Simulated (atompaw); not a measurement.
# Pseudopotential generation for Yb: PAW (atompaw), PBE

Do these settings give a usable potential? It is generated, then checked for scattering, ghosts and hardness.

The numbers are computed with atompaw 4.2.0.5 (PBE, scalar-relativistic, spin-unpolarised reference atom).

### Step 1. The atom and the settings

The settings as typed:

- element: ytterbium (Yb, Z = 70)
- type: PAW
- frozen core: [Kr] 4d10
- valence charge: 24
- reference configuration: 4f14 5s2 5p6 5d0 6s0.5 6p0 (charge +1.5)
- partial waves: 5s (bound); 6s (bound); 5p (bound); 6p (bound, empty); 5d (bound, empty); 5d channel at 0.1 Ry; 4f (bound); 4f channel at -0.45 Ry
- local potential: vpsmatchnc scheme with l = 4 at -0.5 Ry, radius 2.40 bohr
- core correction: smooth core density matched at 2.00 bohr
- augmentation charge: besselshape compensation charge, radius 2.25 bohr; PAW radius 2.50 bohr; waves and projectors: bloechl

The nodes and maxima of the atom's own shells, from an earlier all-electron run, set the scale for the radii.

All-electron outer shells of the reference configuration (PBE, scalar-relativistic, ld1.x):

```json
{"shell": "4p", "level (eV)": "-348.76", "outermost node (bohr)": "0.26", "outermost maximum (bohr)": "0.48"}
{"shell": "4d", "level (eV)": "-188.45", "outermost node (bohr)": "0.24", "outermost maximum (bohr)": "0.49"}
{"shell": "5s", "level (eV)": "-65.59", "outermost node (bohr)": "0.58", "outermost maximum (bohr)": "1.07"}
{"shell": "5p", "level (eV)": "-38.06", "outermost node (bohr)": "0.62", "outermost maximum (bohr)": "1.24"}
{"shell": "4f", "level (eV)": "-13.56", "outermost node (bohr)": "–", "outermost maximum (bohr)": "0.49"}
{"shell": "6s", "level (eV)": "-12.23", "outermost node (bohr)": "1.45", "outermost maximum (bohr)": "2.97"}
{"shell": "5d", "level (eV)": "-9.81", "outermost node (bohr)": "0.70", "outermost maximum (bohr)": "1.89"}
{"shell": "6p", "level (eV)": "-8.02", "outermost node (bohr)": "1.77", "outermost maximum (bohr)": "3.86"}
```

### Step 2. The generation run

Contents of Yb.input:

```
Yb 70
GGA-PBE scalarrelativistic loggrid 2001 logderivrange -7 5 301
6 6 5 4 0 0
6 0 0.5
6 1 0
5 2 0
0 0 0
c
c
c
c
v
v
c
c
c
v
v
c
c
v
v
3
2.50 2.25 2.40 2.00
n
n
y
0.1
n
y
-0.45
n
bloechl besselshape
4 -0.5 vpsmatchnc
PWSCFOUT
UPFDX 0.0125d0 UPFXMIN -7.d0 UPFZMESH 70.d0
END
```

Started as:

```console
atompaw < Yb.input > Yb.log
```

The output, the file Yb (summary file):

```text
 Completed calculations for Yb (AE)

 Exchange-correlation type: GGA, Perdew-Burke-Ernzerhof

 Radial integration grid is logarithmic 
 r0 =   9.7284957E-05 h =   6.8099470E-03   n =      2001 rmax =   8.0000000E+01

 Scalar relativistic calculation

 AEatom converged in  35 iterations
   nz     =  70.00
   delta  =       4.634120393319E-15

 All Electron Orbital energies:         
  n  l      occupancy      energy
  1  0      2.0000000E+00 -4.5022640E+03
  2  0      2.0000000E+00 -7.6343033E+02
  3  0      2.0000000E+00 -1.7267131E+02
  4  0      2.0000000E+00 -3.4589961E+01
  5  0      2.0000000E+00 -4.8212381E+00
  6  0      5.0000000E-01 -8.9853300E-01
  2  1      6.0000000E+00 -6.7286406E+02
  3  1      6.0000000E+00 -1.4537567E+02
  4  1      6.0000000E+00 -2.5633431E+01
  5  1      6.0000000E+00 -2.7973264E+00
  6  1      0.0000000E+00 -5.8964415E-01
  3  2      1.0000000E+01 -1.1216963E+02
  4  2      1.0000000E+01 -1.3851136E+01
  5  2      0.0000000E+00 -7.2106880E-01
  4  3      1.4000000E+01 -9.9651041E-01

 Total energy
   Total                    :   -28118.73529306105047

 ---
 Completed calculations for Yb (SC)

 Exchange-correlation type: GGA, Perdew-Burke-Ernzerhof

 Radial integration grid is logarithmic 
 r0 =   9.7284957E-05 h =   6.8099470E-03   n =      2001 rmax =   8.0000000E+01

 Scalar relativistic calculation

 SCatom converged in   4 iterations
   nz     =  70.00
   delta  =       2.511025546947E-16

 Valence Electron Orbital energies:         
  n  l      occupancy      energy
   5  0      2.0000000E+00 -4.8212381E+00
   6  0      5.0000000E-01 -8.9853300E-01
   5  1      6.0000000E+00 -2.7973263E+00
   6  1      0.0000000E+00 -5.8964415E-01
   5  2      0.0000000E+00 -7.2106880E-01
   4  3      1.4000000E+01 -9.9651041E-01

 Total energy
   Total                    :   -28118.73529305323609
   Valence                  :    -1010.56187329578074

 PAW parameters: 
       lmax =            3
         rc =    2.5156622668241897     
        irc =         1493
   rc_shape =    2.2559529809191665     
    rc_vloc =    2.4149408661048390     
    rc_core =    2.0093235024805391     
   Vloc: VPS match (norm-conservation) with l= 4;e=  -5.0000E-01
   Projector type: Bloechl + Gram-Schmidt ortho.
   Bessel compensation charge shape zeroed at   2.2560E+00

 Number of basis functions     8
 No.   n  nodes  l      Energy         Cp coeff         Occ
  1    5    4    0   -0.4821238E+01 -0.6652723E+01  0.2000000E+01
  2    6    5    0   -0.8985330E+00 -0.9803640E+01  0.5000000E+00
  3    5    3    1   -0.2797326E+01 -0.3728672E+01  0.6000000E+01
  4    6    4    1   -0.5896441E+00 -0.5237402E+01  0.0000000E+00
  5    5    2    2   -0.7210688E+00 -0.2208332E+01  0.0000000E+00
  6  999    3    2    0.1000000E+00  0.1712088E+02  0.0000000E+00
  7    4    0    3   -0.9965104E+00  0.1195332E+02  0.1400000E+02
  8  999    1    3   -0.4500000E+00  0.1867449E+02  0.0000000E+00

 Eigenvalues of overlap operator (in the basis of projectors):
    1        2.47413857E-02
    2        9.93025317E-02
    3        4.51832052E-01
    4        9.60394647E-01
    5        2.96027888E+00
    6        3.84180321E+00
    7        5.00377379E+00
    8        7.81194679E+01

 Orbital leakage outside PAW augmentation regions
   orb  is_core?  %out_of_sphere
   1 0    T           0.00
   2 0    T           0.00
   3 0    T           0.00
   4 0    T           0.00
   5 0    F           0.69
   6 0    F          78.98
   2 1    T           0.00
   3 1    T          -0.00
   4 1    T           0.00
   5 1    F           3.86
   6 1    F          92.61
   3 2    T           0.00
   4 2    T           0.00
   5 2    F          45.34
   4 3    F           1.08

 Summary of PAW energies
   Total valence energy     :  -1010.56187379629228
   Smooth energy            :     -6.43506378991857
   One center               :  -1004.12681000637372
   Smooth kinetic           :     65.52259029040825
   Vloc energy              :    -51.83491196692401
   Smooth exch-corr         :    -26.62543831724315
   One-center xc            :   -558.48047379470711
```

Wall time 16 s (1 thread of Intel Xeon Platinum 8488C, shared host).

All-electron and pseudo partial waves u(r) = r·R(r), from the program's wave files:

```tsv
r (bohr)	6s AE	6s PS	5d AE	5d PS
0.096	-0.0071	-0.0923	0.1453	0.0010
0.192	-0.1016	-0.1779	0.0790	0.0079
0.288	0.0934	-0.2509	-0.1241	0.0254
0.385	0.1831	-0.3074	-0.2376	0.0564
0.481	0.1167	-0.3436	-0.2311	0.1007
0.577	-0.0174	-0.3594	-0.1498	0.1566
0.673	-0.1484	-0.3558	-0.0361	0.2204
0.769	-0.2430	-0.3349	0.0836	0.2879
0.865	-0.2926	-0.2996	0.1959	0.3548
0.962	-0.3010	-0.2525	0.2958	0.4182
1.058	-0.2762	-0.1976	0.3796	0.4741
1.154	-0.2273	-0.1371	0.4486	0.5215
1.250	-0.1623	-0.0733	0.5041	0.5602
1.346	-0.0880	-0.0080	0.5476	0.5902
1.442	-0.0092	0.0575	0.5808	0.6124
1.538	0.0700	0.1222	0.6051	0.6278
1.635	0.1476	0.1857	0.6222	0.6377
1.731	0.2202	0.2463	0.6329	0.6428
1.827	0.2873	0.3038	0.6384	0.6443
1.923	0.3482	0.3577	0.6396	0.6427
2.019	0.4026	0.4074	0.6372	0.6387
2.115	0.4505	0.4525	0.6320	0.6325
2.212	0.4921	0.4928	0.6242	0.6244
2.308	0.5270	0.5272	0.6146	0.6146
2.404	0.5560	0.5560	0.6034	0.6034
2.500	0.5794	0.5794	0.5909	0.5909
```

### Step 3. Does it scatter like the atom?

Taken from the files of the generation run. The phase is arctan(r·u′/u) with u = r·R, unwrapped, with energies in Ry. A pole is an energy at which the radial function vanishes at the test radius. The pseudo phase is shifted by a multiple of π to meet the all-electron one at the reference energy. Levels narrower than the energy grid can be missing from the poles. The last column is the largest difference on the grid between −1 and +1 Ry.

| channel | radius (bohr) | reference (Ry) | poles AE | poles PS | window around the reference with phases within 0.05 rad (Ry) | largest difference near zero (rad) |
| --- | --- | --- | --- | --- | --- | --- |
| s | 2.52 | -0.90 | -4.73, 3.11 | -4.73, 2.26 | below 2.0 | 0.027 |
| p | 2.52 | -0.59 | -2.51, 4.94 | -2.51, 4.43 | the whole range | 0.019 |
| d | 2.52 | -0.72 | 0.48 | 0.48, 1.52 | below 1.2 | 0.006 |
| f | 2.52 | -1.00 | -0.95, 4.07 | -0.95, 4.78 | below 1.2 | 0.016 |

Phases (rad) along the scan:

```tsv
E (Ry)	s AE	s PS	d AE	d PS
-7.00	1.387	1.387	1.410	1.409
-6.52	1.375	1.374	1.403	1.401
-6.04	1.356	1.355	1.395	1.394
-5.56	1.322	1.321	1.386	1.384
-5.08	1.158	1.156	1.375	1.374
-4.60	-1.665	-1.665	1.362	1.361
-4.12	-1.757	-1.758	1.346	1.345
-3.64	-1.797	-1.798	1.326	1.324
-3.16	-1.833	-1.835	1.299	1.297
-2.68	-1.877	-1.878	1.260	1.258
-2.20	-1.935	-1.937	1.197	1.196
-1.72	-2.027	-2.028	1.079	1.078
-1.24	-2.191	-2.192	0.761	0.760
-0.76	-2.549	-2.549	-0.412	-0.412
-0.28	-3.321	-3.332	-1.266	-1.266
0.20	-4.030	-4.052	-1.500	-1.500
0.68	-4.344	-4.369	-1.609	-1.611
1.16	-4.493	-4.523	-1.686	-1.710
1.64	-4.578	-4.618	-1.757	-4.804
2.12	-4.635	-4.691	-1.843	-4.899
2.60	-4.677	-4.767	-1.973	-4.973
3.08	-4.710	-4.894	-2.236	-5.066
3.56	-4.740	-5.560	-2.919	-5.207
4.04	-4.767	-7.493	-3.862	-5.467
4.52	-4.794	-7.708	-4.272	-5.991
5.00	-4.823	-7.781	-4.442	-6.721
```

### Step 4. Cutoff and ghost test in a Bessel basis

A separate test, outside the generator: the pseudo-atom's Hamiltonian at the reference potential is diagonalised in spherical Bessel functions j_l(qr) that vanish at 20 bohr, with q² up to the cutoff.

All-electron valence levels (Ry): 5s -4.8212, 6s -0.8985, 5p -2.7973, 6p -0.5896, 5d -0.7211, 4f -0.9965. The lowest levels of each channel (Ry) by cutoff; the last column sums, over occupied levels, occupation times the distance from the level at 400 Ry. A positive value at high cutoff is not a bound level.

```tsv
cutoff (Ry)	s #1	s #2	p #1	p #2	d #1	f #1	Σ f·Δε (mRy)
8	-3.8722	-0.8700	-2.0446	-0.5194	-0.6580	-0.3672	15239.5
12	-4.4821	-0.8886	-2.4419	-0.5602	-0.7021	-0.7315	6526.5
21	-4.7802	-0.8968	-2.7418	-0.5848	-0.7196	-0.9354	1272.3
30	-4.8141	-0.8983	-2.7899	-0.5890	-0.7208	-0.9784	313.0
40	-4.8205	-0.8985	-2.7962	-0.5896	-0.7210	-0.9916	77.7
50	-4.8212	-0.8985	-2.7972	-0.5896	-0.7210	-0.9955	14.7
55	-4.8212	-0.8985	-2.7973	-0.5896	-0.7211	-0.9960	7.1
70	-4.8212	-0.8985	-2.7973	-0.5896	-0.7211	-0.9965	0.8
90	-4.8212	-0.8985	-2.7973	-0.5896	-0.7211	-0.9965	0.0
400	-4.8212	-0.8985	-2.7973	-0.5896	-0.7211	-0.9965	0.0
```

The sum stays within 10 mRy from 55 Ry and within 1 mRy from 70 Ry. The sum leaves out empty levels, which can need more. Ghost test: no level below the all-electron spectrum of its channel (s, p, d, f tested).

### Step 5. Results

| quantity | value |
| --- | --- |
| cutoffs for 10 and 1 mRy, occupied levels | 55 Ry and 70 Ry |
| bound ghosts | none found |
| largest phase difference near zero energy, channels read | 0.027 rad |
| lowest eigenvalue of the overlap (Bessel basis) | 0.021 (d) |
| share of valence orbitals outside the PAW sphere | 5s 1 %, 6s 79 %, 5p 4 %, 6p 93 %, 5d 45 %, 4f 1 % |
| UPF file | written |

What this shows: The potential is of middling hardness: the looser tolerance needs 55 Ry. The Bessel-basis test finds no level below the valence levels. Near zero energy the phases of the channels with partial waves agree within 0.027 rad. The pseudo curves have a pole with no partner nearby in the atom's: d at 1.52 Ry. At positive energy that is a spurious or a displaced resonance. All of this concerns the isolated atom, not yet a solid.
